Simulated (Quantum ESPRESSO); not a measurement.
A calculation with Quantum ESPRESSO 7.5 of FeSi2 (Linzhiite) (ASE script, structure typed inline):

File run.py:

```python
import numpy as np
from ase.calculators.espresso import Espresso, EspressoProfile
from ase import Atoms

atoms = Atoms(['Fe', 'Si', 'Si'],
              cell=[[2.684, 0.0, 0.0], [0.0, 2.684, 0.0], [0.0, 0.0, 5.128]],
              scaled_positions=[[0.0, 0.0, 0.0], [0.5, 0.5, 0.73], [0.5, 0.5, 0.27]],
              pbc=True)
atoms.set_initial_magnetic_moments([3.0, 0.0, 0.0])

input_data = {
    'control': {'calculation': 'scf', 'prefix': 'pwscf', 'outdir': './tmp', 'tprnfor': True, 'tstress': True, 'disk_io': 'nowf'},
    'system': {'ecutwfc': 56.0, 'ecutrho': 448.0, 'nbnd': 22, 'occupations': 'smearing', 'smearing': 'fd', 'degauss': 0.00367493, 'nspin': 2},
    'electrons': {'conv_thr': 6e-10, 'electron_maxstep': 120, 'mixing_beta': 0.3},
}
pseudopotentials = {'Si': 'si_pbesol_v1.uspp.F.UPF', 'Fe': 'fe_pbesol_v1.5.uspp.F.UPF'}
profile = EspressoProfile(command='mpirun -n 2 pw.x -nk 2', pseudo_dir='pseudo')
dft = Espresso(profile=profile, input_data=input_data, pseudopotentials=pseudopotentials, kpts=(10, 10, 5), koffset=(0, 0, 0))
atoms.calc = dft

print(f'energy {atoms.get_potential_energy():.8f} eV')
print('forces (eV/A)')
print(np.round(atoms.get_forces(), 6))
print('stress (eV/A^3, Voigt)')
print(np.round(atoms.get_stress(), 8))
print(f'Fermi level {dft.get_fermi_level():.4f} eV')
```

Potentials or basis: GBRV 1.5 PBEsol.

Command:

```bash
$ OMP_NUM_THREADS=1 python run.py
```

Question: Write the same calculation in another form: native input, structure typed inline.

Answer: As run:

Contents of pw.in:

```
&CONTROL
  calculation = 'scf'
  prefix = 'pwscf'
  outdir = './tmp'
  pseudo_dir = './pseudo'
  tprnfor = .true.
  tstress = .true.
  disk_io = 'low'
/
&SYSTEM
  ibrav = 0
  celldm(1) = 8
  nat = 3
  ntyp = 2
  ecutwfc = 56
  ecutrho = 448
  nbnd = 22
  occupations = 'smearing'
  smearing = 'fd'
  degauss = 0.00367493
  nspin = 2
  starting_magnetization(1) = 0.1875
  starting_magnetization(2) = 0
/
&ELECTRONS
  conv_thr = 6d-10
  electron_maxstep = 120
  mixing_beta = 0.3
/
ATOMIC_SPECIES
Fe    55.8450 fe_pbesol_v1.5.uspp.F.UPF
Si    28.0850 si_pbesol_v1.uspp.F.UPF
CELL_PARAMETERS alat
  0.6340031148119   0.0000000000000   0.0000000000000
  0.0000000000000   0.6340031148119   0.0000000000000
  0.0000000000000   0.0000000000000   1.2113144458851
ATOMIC_POSITIONS crystal
Fe     0.0000000000    0.0000000000    0.0000000000
Si     0.5000000000    0.5000000000    0.7300000000
Si     0.5000000000    0.5000000000    0.2700000000
K_POINTS automatic
10 10 5 0 0 0
```

File pp_density.in:

```
&INPUTPP
  prefix = 'pwscf'
  outdir = './tmp'
  filplot = 'density.dat'
  plot_num = 0
/
&PLOT
  nfile = 1
  filepp(1) = 'density.dat'
  iflag = 3
  output_format = 6
  fileout = 'density.cube'
/
```

File pp_potential.in:

```
&INPUTPP
  prefix = 'pwscf'
  outdir = './tmp'
  filplot = 'potential.dat'
  plot_num = 11
/
&PLOT
  nfile = 1
  filepp(1) = 'potential.dat'
  iflag = 3
  output_format = 6
  fileout = 'potential.cube'
/
```

Contents of pp_spin.in:

```
&INPUTPP
  prefix = 'pwscf'
  outdir = './tmp'
  filplot = 'spin.dat'
  plot_num = 6
/
&PLOT
  nfile = 1
  filepp(1) = 'spin.dat'
  iflag = 3
  output_format = 6
  fileout = 'spin.cube'
/
```

Potentials or basis: GBRV 1.5 PBEsol.

Launch:

```console
$ OMP_NUM_THREADS=1 mpirun -n 2 pw.x -nk 2 -in pw.in > pw.out
$ OMP_NUM_THREADS=1 mpirun -n 1 pp.x -in pp_density.in > pp_density.out
$ OMP_NUM_THREADS=1 mpirun -n 1 pp.x -in pp_potential.in > pp_potential.out
$ OMP_NUM_THREADS=1 mpirun -n 1 pp.x -in pp_spin.in > pp_spin.out
```

Both were run:

|  | ASE script, structure typed inline | native input, structure typed inline |
| --- | --- | --- |
| Pressure | -1.6 GPa | -1.6 GPa |
| Largest force | 0.253 eV/Å | 0.253 eV/Å |
| Band gap on the k mesh | none (metal or under the smearing width) | none (metal or under the smearing width) |
| Net moment | 0.00 μB per cell | 0.00 μB per cell |
| Absolute moment | 0.00 μB per cell | 0.00 μB per cell |
| Valence electrons inside the program's atomic spheres | Fe 14.44; Si 1.84 | Fe 14.44; Si 1.84 |

Keys that steer only the numerical path or the files written may differ.

Caveat: the starting moments collapsed, and a magnetic state may lie lower.

Run times: of two timed runs behind this (PBEsol single point; inputs of 3 atoms), the shorter needed 52 s of wall time and the longer 70 s, on 2 MPI ranks of Arm Neoverse V1 or Intel Xeon 6975P-C (Granite Rapids). The hosts were shared, so the times are rough.
